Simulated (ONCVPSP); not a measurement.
# An ONCV potential for silicon, from input to tests

Aim: build the potential from the settings below, then test how well it stands in for the atom: other configurations, scattering, ghost states and the plane-wave cutoff that it needs.

Program: ONCVPSP 4.0.1.1 (patched build). Reference atom: PBE, scalar-relativistic, spherical and spin-unpolarised. All values are calculated.

### Step 1. The atom and the settings

The settings as typed:

* element: silicon (Si, Z = 14)
* type: optimised norm-conserving Vanderbilt (ONCV)
* frozen core: [Ne]
* valence charge: 4
* reference configuration: 3s2 3p2
* partial waves: 3s: rc 1.70 bohr, ncon 5, nbas 8, qcut 3.8 1/bohr, 2 projectors, debl 3.9 Ha; 3p: rc 1.55 bohr, ncon 3, nbas 7, qcut 4.7 1/bohr, 2 projectors, debl 0.4 Ha; d scattering state at 0.13 Ha: rc 1.35 bohr, ncon 5, nbas 8, qcut 8.1 1/bohr, 3 projectors, debl 3.4 Ha
* local potential: polynomial inside 0.85 bohr (lpopt 5, dvloc0 0 Ha)
* core correction: not asked for

An earlier all-electron run gives the scale for the radii.

All-electron outer shells of the reference configuration (PBE, scalar-relativistic, ld1.x):

```json
{"shell": "2s", "level (eV)": "-139.50", "outermost node (bohr)": "0.15", "outermost maximum (bohr)": "0.45"}
{"shell": "2p", "level (eV)": "-95.56", "outermost node (bohr)": "–", "outermost maximum (bohr)": "0.39"}
{"shell": "3s", "level (eV)": "-10.81", "outermost node (bohr)": "0.72", "outermost maximum (bohr)": "1.80"}
{"shell": "3p", "level (eV)": "-4.08", "outermost node (bohr)": "0.72", "outermost maximum (bohr)": "2.17"}
```

### Step 2. Generation

File Si.dat:

```
# ATOM AND REFERENCE CONFIGURATION
# atsym  z   nc   nv     iexc    psfile
  Si 14.00    3    2        4      upf
#
#   n    l    f
    1    0    2.00
    2    0    2.00
    2    1    6.00
    3    0    2.00
    3    1    2.00
#
# PSEUDOPOTENTIAL AND OPTIMIZATION
# lmax
    2
#
#   l,   rc,      ep,       ncon, nbas, qcut
    0    1.70    0.00    5    8    3.80
    1    1.55    0.00    3    7    4.70
    2    1.35    0.13    5    8    8.10
#
# LOCAL POTENTIAL
# lloc, lpopt,  rc(5),   dvloc0
    4    5    0.85    0.00
#
# VANDERBILT-KLEINMAN-BYLANDER PROJECTORs
# l, nproj, debl
    0    2    3.90
    1    2    0.40
    2    3    3.40
#
# MODEL CORE CHARGE
# icmod, fcfact, rcfact
    0    0.00    0.00
#
# LOG DERIVATIVE ANALYSIS
# epsh1, epsh2, depsh
   -2.00    5.00    0.02
#
# OUTPUT GRID
# rlmax, drl
    6.00    0.01
#
# TEST CONFIGURATIONS
# ncnf
    4
# nvcnf
#   n    l    f
    2
    3    0    2.00
    3    1    1.00
#
    2
    3    0    2.00
    3    1    0.00
#
    2
    3    0    1.00
    3    1    0.00
#
    2
    3    0    0.00
    3    1    4.00
#
```

Command:

```
$ oncvpsp.x < Si.dat > Si.out
```

Output in Si.out (without the consistency checks and plot data):

```text
ONCVPSP  (Optimized Norm-Conservinng Vanderbilt PSeudopotential)
scalar-relativistic version 4.0.1.1, modified

#   n    l    f        energy (Ha)
    1    0    2.00    -6.5631993E+01
    2    0    2.00    -5.1265474E+00
    2    1    6.00    -3.5117357E+00
    3    0    2.00    -3.9736459E-01
    3    1    2.00    -1.4998149E-01

Reference configufation results
  iterations    26
  all-electron total energy (Ha)   -2.89836820D+02

Begin loop to  construct optimized pseudo wave functions
and semi-local pseudopoentials for all angular momenta

   Wellstate for l =  0  n =  5
     eigenvalue =   3.5026
     asymptotic potential =   4.0026
     half-point radius =  2.9750

Calculating optimized projector #   1

 for l=   0

    Fraction of norm inside rc  0.318126
    Optimizing pswf for qcut=   3.81 a_B^-1,  ecut=   7.25 Ha
    Residual kinetic energy error=  1.35D-03 Ha

    Energy error per electron        Cutoff
         Ha          eV             Ha
         0.01000     0.27211        4.91
         0.00100     0.02721        7.63
         0.00010     0.00272       17.68
         0.00001     0.00027       35.25

Calculating optimized projector #   2

 for l=   0

    Fraction of norm inside rc  0.116624
    Optimizing pswf for qcut=   3.81 a_B^-1,  ecut=   7.25 Ha
    Residual kinetic energy error=  9.16D-02 Ha

    Energy error per electron        Cutoff
         Ha          eV             Ha
         0.01000     0.27211       14.14
         0.00100     0.02721       56.65
         0.00010     0.00272       75.17
         0.00001     0.00027       84.37

   Wellstate for l =  1  n =  4
     eigenvalue =   0.2500
     asymptotic potential =   0.7500
     half-point radius =  7.6956

Calculating optimized projector #   1

 for l=   1

    Fraction of norm inside rc  0.126564
    Optimizing pswf for qcut=   4.70 a_B^-1,  ecut=  11.05 Ha
    Residual kinetic energy error=  4.07D-05 Ha

    Energy error per electron        Cutoff
         Ha          eV             Ha
         0.01000     0.27211        2.07
         0.00100     0.02721        3.12
         0.00010     0.00272        7.68
         0.00001     0.00027       64.51

Calculating optimized projector #   2

 for l=   1

    Fraction of norm inside rc  0.069028
    Optimizing pswf for qcut=   4.70 a_B^-1,  ecut=  11.05 Ha
    Residual kinetic energy error=  3.51D-04 Ha

    Energy error per electron        Cutoff
         Ha          eV             Ha
         0.01000     0.27211        2.13
         0.00100     0.02721        3.51
         0.00010     0.00272       30.06
         0.00001     0.00027       86.57

   Wellstate for l =  2  n =  3
     eigenvalue =   0.1300
     asymptotic potential =   0.6300
     half-point radius =  9.1391

   Wellstate for l =  2  n =  5
     eigenvalue =   3.5300
     asymptotic potential =   4.0300
     half-point radius =  3.1133

   Wellstate for l =  2  n =  6
     eigenvalue =   6.9300
     asymptotic potential =   7.4300
     half-point radius =  2.8291

Calculating optimized projector #   1

 for l=   2

    Fraction of norm inside rc  0.018192
    Optimizing pswf for qcut=   8.10 a_B^-1,  ecut=  32.77 Ha
    Residual kinetic energy error=  1.00D-05 Ha

    Energy error per electron        Cutoff
         Ha          eV             Ha
         0.01000     0.27211        5.31
         0.00100     0.02721       15.44
         0.00010     0.00272       24.94
         0.00001     0.00027       32.95

Calculating optimized projector #   2

 for l=   2

    Fraction of norm inside rc  0.137415
    Optimizing pswf for qcut=   8.10 a_B^-1,  ecut=  32.77 Ha
    Residual kinetic energy error=  1.96D-03 Ha

    Energy error per electron        Cutoff
         Ha          eV             Ha
         0.01000     0.27211       25.72
         0.00100     0.02721       35.50
         0.00010     0.00272       69.65
         0.00001     0.00027      132.78

Calculating optimized projector #   3

 for l=   2

    Fraction of norm inside rc  0.086039
    Optimizing pswf for qcut=   8.10 a_B^-1,  ecut=  32.77 Ha
    Residual kinetic energy error=  1.02D-02 Ha

    Energy error per electron        Cutoff
         Ha          eV             Ha
         0.01000     0.27211       32.79
         0.00100     0.02721       42.46
         0.00010     0.00272       76.10
         0.00001     0.00027      180.87

Construct Vanderbilt / Kleinmman-Bylander projectors

B matrix Hermiticity error, ll=   0
   1   2   -1.8705E-04

  Orthonormal projector coefficients  9.9855E+00  1.2092E+00

B matrix Hermiticity error, ll=   1
   1   2    7.1207E-06

  Orthonormal projector coefficients  2.2336E+01  2.4794E+00

B matrix Hermiticity error, ll=   2
   1   2   -3.4586E-05
   1   3    3.7280E-05
   2   3    1.3349E-04

  Orthonormal projector coefficients -2.4847E+02 -3.1073E+00 -1.3374E+00

Pseudoatom total energy   -3.741466

Diagnostic tests using Vanderbilt-Kleinman-Bylander pseudopotentials
  1 or more projectors used as specified by nproj input data

   l    rcore       rmatch      e in        delta e   norm test  slope test

   0   1.7053175   1.7570946  -0.3973646  -0.0000017   1.0000154   0.9999353
   0   1.7053175   1.7570946   3.5026354   0.0000267   1.0013659   1.0013659

   1   1.5589620   1.6062955  -0.1499815  -0.0000199   0.9998818   1.0001199
   1   1.5589620   1.6062955   0.2500185   0.0001594   0.9997121   0.9997121

   2   1.3504671   1.3914702   0.1300000   0.0001574   1.0000769   1.0000769
   2   1.3504671   1.3914702   3.5300000   0.0001463   1.0001796   1.0001796
   2   1.3504671   1.3914702   6.9300000   0.0001860   1.0002031   1.0002031

 Testing for bound ghosts
   n   l    E NL Schr. Eq   E Basis Diag.   E Cutoff

   1   0       -0.397366       -0.389344     89.55

   2   1       -0.150001       -0.099909     90.38

       2                     -137.615777    241.40  WARNING - GHOST(-)

 Testing for highly-localized positive-energy ghosts
       l    <radius>/rc     E Basis Diag.   E Cutoff

       0        0.219581        3.680044     89.55  WARNING - GHOST(+)

       2        0.376165       88.654993    241.40  WARNING - GHOST(+)

Test configuration 0

   n   l     f        eae           eps        diff
   1   0  2.0000  -65.63199305
   2   0  2.0000   -5.12654738
   2   1  6.0000   -3.51173570
   3   0  2.0000   -0.39736459   -0.39736632   -1.73D-06
   3   1  2.0000   -0.14998149   -0.15000140   -1.99D-05

    Total energies and differences
      AE_ref= -2.89836820D+02  AE_tst= -2.89836820D+02  dif=  0.00D+00
      PS_ref= -3.74146614D+00  PS_tst= -3.74146614D+00  dif= -1.33D-15
      PSP excitation error=  1.33D-15

Test configuration 1

   n   l     f        eae           eps        diff
   1   0  2.0000  -65.98789348
   2   0  2.0000   -5.47570426
   2   1  6.0000   -3.86146401
   3   0  2.0000   -0.69950321   -0.69951578   -1.26D-05
   3   1  1.0000   -0.42834919   -0.42848205   -1.33D-04

    Total energies and differences
      AE_ref= -2.89836820D+02  AE_tst= -2.89552380D+02  dif=  2.84D-01
      PS_ref= -3.74146614D+00  PS_tst= -3.45693948D+00  dif=  2.85D-01
      PSP excitation error= -8.64D-05

Test configuration 2

   n   l     f        eae           eps        diff
   1   0  2.0000  -66.43699071
   2   0  2.0000   -5.90942986
   2   1  6.0000   -4.29635628
   3   0  2.0000   -1.04868596   -1.04828912    3.97D-04

    Total energies and differences
      AE_ref= -2.89836820D+02  AE_tst= -2.88964655D+02  dif=  8.72D-01
      PS_ref= -3.74146614D+00  PS_tst= -2.86905512D+00  dif=  8.72D-01
      PSP excitation error= -2.45D-04

Test configuration 3

   n   l     f        eae           eps        diff
   1   0  2.0000  -67.01663042
   2   0  2.0000   -6.46352154
   2   1  6.0000   -4.85157200
   3   0  1.0000   -1.45115744   -1.44412977    7.03D-03

    Total energies and differences
      AE_ref= -2.89836820D+02  AE_tst= -2.87716225D+02  dif=  2.12D+00
      PS_ref= -3.74146614D+00  PS_tst= -1.62316935D+00  dif=  2.12D+00
      PSP excitation error=  2.30D-03

Test configuration 4

   n   l     f        eae           eps        diff
   1   0  2.0000  -65.75312061
   2   0  2.0000   -5.24419510
   2   1  6.0000   -3.62854235
   3   1  4.0000   -0.19105068   -0.19090285    1.48D-04

    Total energies and differences
      AE_ref= -2.89836820D+02  AE_tst= -2.89330472D+02  dif=  5.06D-01
      PS_ref= -3.74146614D+00  PS_tst= -3.23547781D+00  dif=  5.06D-01
      PSP excitation error=  3.60D-04
```

Wall time 5.2 s (1 thread of Neoverse-N1, shared host).

Partial waves on a coarse radial grid (AE all-electron, PS pseudo):

```csv
r (bohr),3s AE,3s PS
0.085,0.1507,0.0151
0.170,-0.0560,0.0317
0.255,-0.2407,0.0512
0.340,-0.3290,0.0748
0.425,-0.3291,0.1033
0.510,-0.2680,0.1371
0.595,-0.1706,0.1763
0.680,-0.0555,0.2207
0.765,0.0642,0.2697
0.850,0.1804,0.3228
0.935,0.2877,0.3789
1.020,0.3837,0.4367
1.105,0.4670,0.4945
1.190,0.5375,0.5500
1.275,0.5959,0.6006
1.360,0.6431,0.6445
1.445,0.6797,0.6799
1.530,0.7066,0.7066
1.615,0.7246,0.7246
1.700,0.7349,0.7349
1.785,0.7383,0.7383
1.870,0.7357,0.7357
1.955,0.7281,0.7281
2.040,0.7163,0.7163
2.125,0.7010,0.7010
2.210,0.6829,0.6829
```

### Step 3. The configuration tests of the same run

The tests as a table, with energies relative to 3s2 3p2.

```tsv
valence configuration	charge	ΔE all-electron (eV)	error AE − PS (meV)
3s2 3p1	+1	7.740	-2.4
3s2 3p0	+2	23.733	-6.7
3s1 3p0	+3	57.704	+63
3s0 3p4	0	13.778	+9.8
```

### Step 4. Does it scatter like the atom?

Taken from the files of the generation run. The phase is arctan(r·R′/R) of the radial function R, unwrapped, with energies in Ha. A pole is an energy at which the radial function vanishes at the test radius. The pseudo phase is shifted by a multiple of π to meet the all-electron one at the reference energy. Levels narrower than the energy grid can be missing from the poles. The last column is the largest difference on the grid between −0.5 and +0.5 Ha.

| channel | radius (bohr) | reference (Ha) | poles AE | poles PS | window around the reference with phases within 0.05 rad (Ha) | largest difference near zero (rad) |
| --- | --- | --- | --- | --- | --- | --- |
| s | 1.73 | -0.40 | 2.07 | 2.05, 3.68 | below 3.7 | 0.001 |
| p | 1.58 | -0.15 | 3.38 | 2.77 | below 2.7 | 0.001 |
| d | 1.37 | 0.13 | 4.24 | 4.24 | the whole range | 0.000 |

Phases (rad) along the scan:

```csv
E (Ha),s AE,s PS,d AE,d PS
-1.98,0.973,0.966,1.085,1.085
-1.62,0.810,0.804,1.032,1.032
-1.26,0.529,0.523,0.961,0.962
-0.90,0.047,0.044,0.866,0.866
-0.54,-0.530,-0.530,0.732,0.732
-0.18,-0.937,-0.937,0.536,0.536
0.18,-1.169,-1.170,0.252,0.252
0.54,-1.308,-1.310,-0.119,-0.119
0.90,-1.399,-1.401,-0.503,-0.503
1.26,-1.466,-1.468,-0.810,-0.810
1.62,-1.517,-1.520,-1.026,-1.026
1.98,-1.561,-1.563,-1.176,-1.176
2.34,-1.600,-1.602,-1.282,-1.282
2.70,-1.637,-1.639,-1.362,-1.362
3.06,-1.676,-1.677,-1.425,-1.425
3.42,-1.720,-1.720,-1.476,-1.476
3.78,-1.772,-4.908,-1.520,-1.520
4.14,-1.842,-4.973,-1.560,-1.560
4.50,-1.945,-5.063,-1.597,-1.597
4.86,-2.122,-5.207,-1.634,-1.634
```

### Step 5. Plane-wave cutoff and ghosts

From the same output: the cutoffs (Ha) at which the residual kinetic energy of the hardest occupied pseudo-wave falls to 1 and 0.1 mHa per electron are 7.6 Ha and 18 Ha.

The program's own ghost test: GHOST(-) flagged for d at -3744.7 eV; GHOST(+) flagged for s at 100.1 eV, d at 2412.4 eV.

Cutoff (Ha) at which the first wave of each channel reaches a given error (Ha per electron):

```csv
error,s,p,d
1.0e-02,4.9,2.1,5.3
3.2e-03,6.4,2.6,10.0
1.0e-03,7.6,3.1,15.4
3.2e-04,12.9,4.4,20.5
1.0e-04,17.7,7.7,24.9
3.2e-05,30.3,23.7,28.9
1.0e-05,35.3,64.5,33.0
```

### Step 6. Results

| quantity | value |
| --- | --- |
| cutoffs for 1 and 0.1 mHa per electron, occupied waves | 7.6 Ha and 18 Ha |
| bound ghosts | d at -3744.72 eV |
| GHOST(+) flags | s at 100 eV, d at 2412 eV |
| largest test error (AE − PS) | +63 meV, for 3s1 3p0 |
| largest phase difference near zero energy, channels read | 0.001 rad |

**Reading.** A bound ghost (d) makes it unfit for use: electrons can fall into a state that the atom doesn't have. By total energies transferability is fair: the largest error is 63 meV on 57.7 eV, for 3s1 3p0. That test lies far up in energy; among those under 40 eV, nearer to bonding, the largest error is 9.8 meV. By its cutoff, 7.6 Ha for the looser tolerance, it is soft on the atom at that tolerance. At the looser tolerance the 3s wave is the slowest; 3p needs 3 Ha. That counts occupied waves only; other projectors can need more. Near zero energy the phases of the channels with partial waves agree within 0.001 rad. The program also flags highly localised states, GHOST(+) (s, d). These are tests on the free atom; a crystal test is still owed.
